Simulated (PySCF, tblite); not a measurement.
# C6H9BrF2Si: geometry, infrared bands and NMR shifts

Aim: predict the infrared bands and NMR shifts of C6H9BrF2Si (`FC=C1CC([C@H](Br)[SiH2]F)C1`).

Computed with tblite 0.8.0 and PySCF 2.14.0, with density-fitted response routines of our own, on a single molecule in the gas phase. Atoms are numbered from 0 throughout.

**1. The molecule as given**

19 atoms, charge 0, multiplicity 1; geometry from: force field or distance geometry start.

Bonds of the start (Å): F0–C1 1.36, C1–C2 1.31, C2–C3 1.53, C3–C4 1.57, C4–C5 1.53, C5–Br6 1.98, C5–Si7 1.86, Si7–F8 1.60, C4–C9 1.56, C9–C2 1.52, C1–H10 1.07, C3–H11 1.08, C3–H12 1.08, C4–H13 1.10, C5–H14 1.09, Si7–H15 1.49, Si7–H16 1.49, C9–H17 1.10, C9–H18 1.10.

**2. Relaxing the molecule with GFN2-xTB**

What the job is given:

```
{"job": {"kind": "relax", "xc": "GFN2-xTB", "basis": "xTB"}, "charge": 0, "multiplicity": 1}
F      3.928100    -0.542600     0.281100
C      3.134400     0.228400    -0.512000
C      1.823400     0.165300    -0.433100
C      0.707700     0.890500    -1.185700
C     -0.169700     0.473000     0.053700
C     -1.595300     0.002000    -0.264900
Br    -2.591900     1.545200    -0.992400
Si    -2.558000    -0.676600     1.173200
F     -2.506500     0.357000     2.389100
C      0.854500    -0.644400     0.409400
H      3.717500     0.853700    -1.161200
H      0.812200     1.960400    -1.311100
H      0.417000     0.433900    -2.123800
H     -0.167300     1.268300     0.810500
H     -1.588200    -0.714900    -1.080400
H     -1.953300    -1.955100     1.635600
H     -3.979200    -0.949300     0.810700
H      0.625800    -1.645800     0.014200
H      1.079200    -0.721500     1.479700
```

Command:

```bash
> OMP_NUM_THREADS=1 python probes_run.py task.json out
```

One launch serves the whole session: the jobs run in the order shown.

**Question.** This job is followed by: GFN2-xTB harmonic vibrations, gas phase; GIAO PBE0/pcSseg-1 NMR shielding, non-relativistic, gas phase. Predict these results of the whole session: strongest single infrared mode (GFN2-xTB); zero-point energy (GFN2-xTB); 13C shifts against TMS (PBE0/pcSseg-1); 1H shifts against TMS (PBE0/pcSseg-1); 19F shifts against CFCl3 (PBE0/pcSseg-1); 79Br shifts against HBr (PBE0/pcSseg-1); 29Si shifts against TMS (PBE0/pcSseg-1).

**Answer**, as computed:

| quantity | value |
| --- | --- |
| strongest single infrared mode (GFN2-xTB) | 2362 cm⁻¹, 310 km/mol |
| zero-point energy (GFN2-xTB) | 83.4 kcal/mol |
| 13C shifts against TMS (PBE0/pcSseg-1) | 154.8, 119.3, 56.1, 34.7, 33.6, 31.3 ppm |
| 1H shifts against TMS (PBE0/pcSseg-1) | 6.90, 5.35, 5.19, 3.22, 3.15, 3.05, 2.92, 2.73, 2.38 ppm |
| 19F shifts against CFCl3 (PBE0/pcSseg-1) | -134.1, -239.9 ppm |
| 79Br shifts against HBr (PBE0/pcSseg-1) | 372 ppm |
| 29Si shifts against TMS (PBE0/pcSseg-1) | 2.0 ppm |

**Reading.** The optimisation took 111 steps and gained 0.267 eV; among the close pairs (by a distance rule), C5–Si7 changed most, from 1.859 to 1.913 Å. No mode is imaginary among the 51: a minimum at this level. The strongest single mode, at 2362 cm⁻¹, moves mainly H15. Unscaled tight-binding wavenumbers are off by several per cent, some by more. Its intensities can rank the bands wrongly. C5 stands next to heavy halogen, whose spin-orbit shielding this run leaves out, so the computed shift lies too far downfield, most of all for carbon beside Br or I. The most deshielded hydrogen is H10 (hydrogen on an alkene CH), at 6.90 ppm: olefinic region. At PBE0/pcSseg-1: Shielding is most anisotropic at Br6 (span 1334 ppm, paramagnetic term -873 ppm). Spin-orbit coupling is left out, which matters for shieldings and couplings at and beside the heavy atoms.

Wall-clock with 19 atoms in the input: PBE0/pcSseg-1 NMR shielding in PySCF, 2.6 min, on one thread of Intel Xeon at 2.5 GHz. The hosts were shared with other jobs.
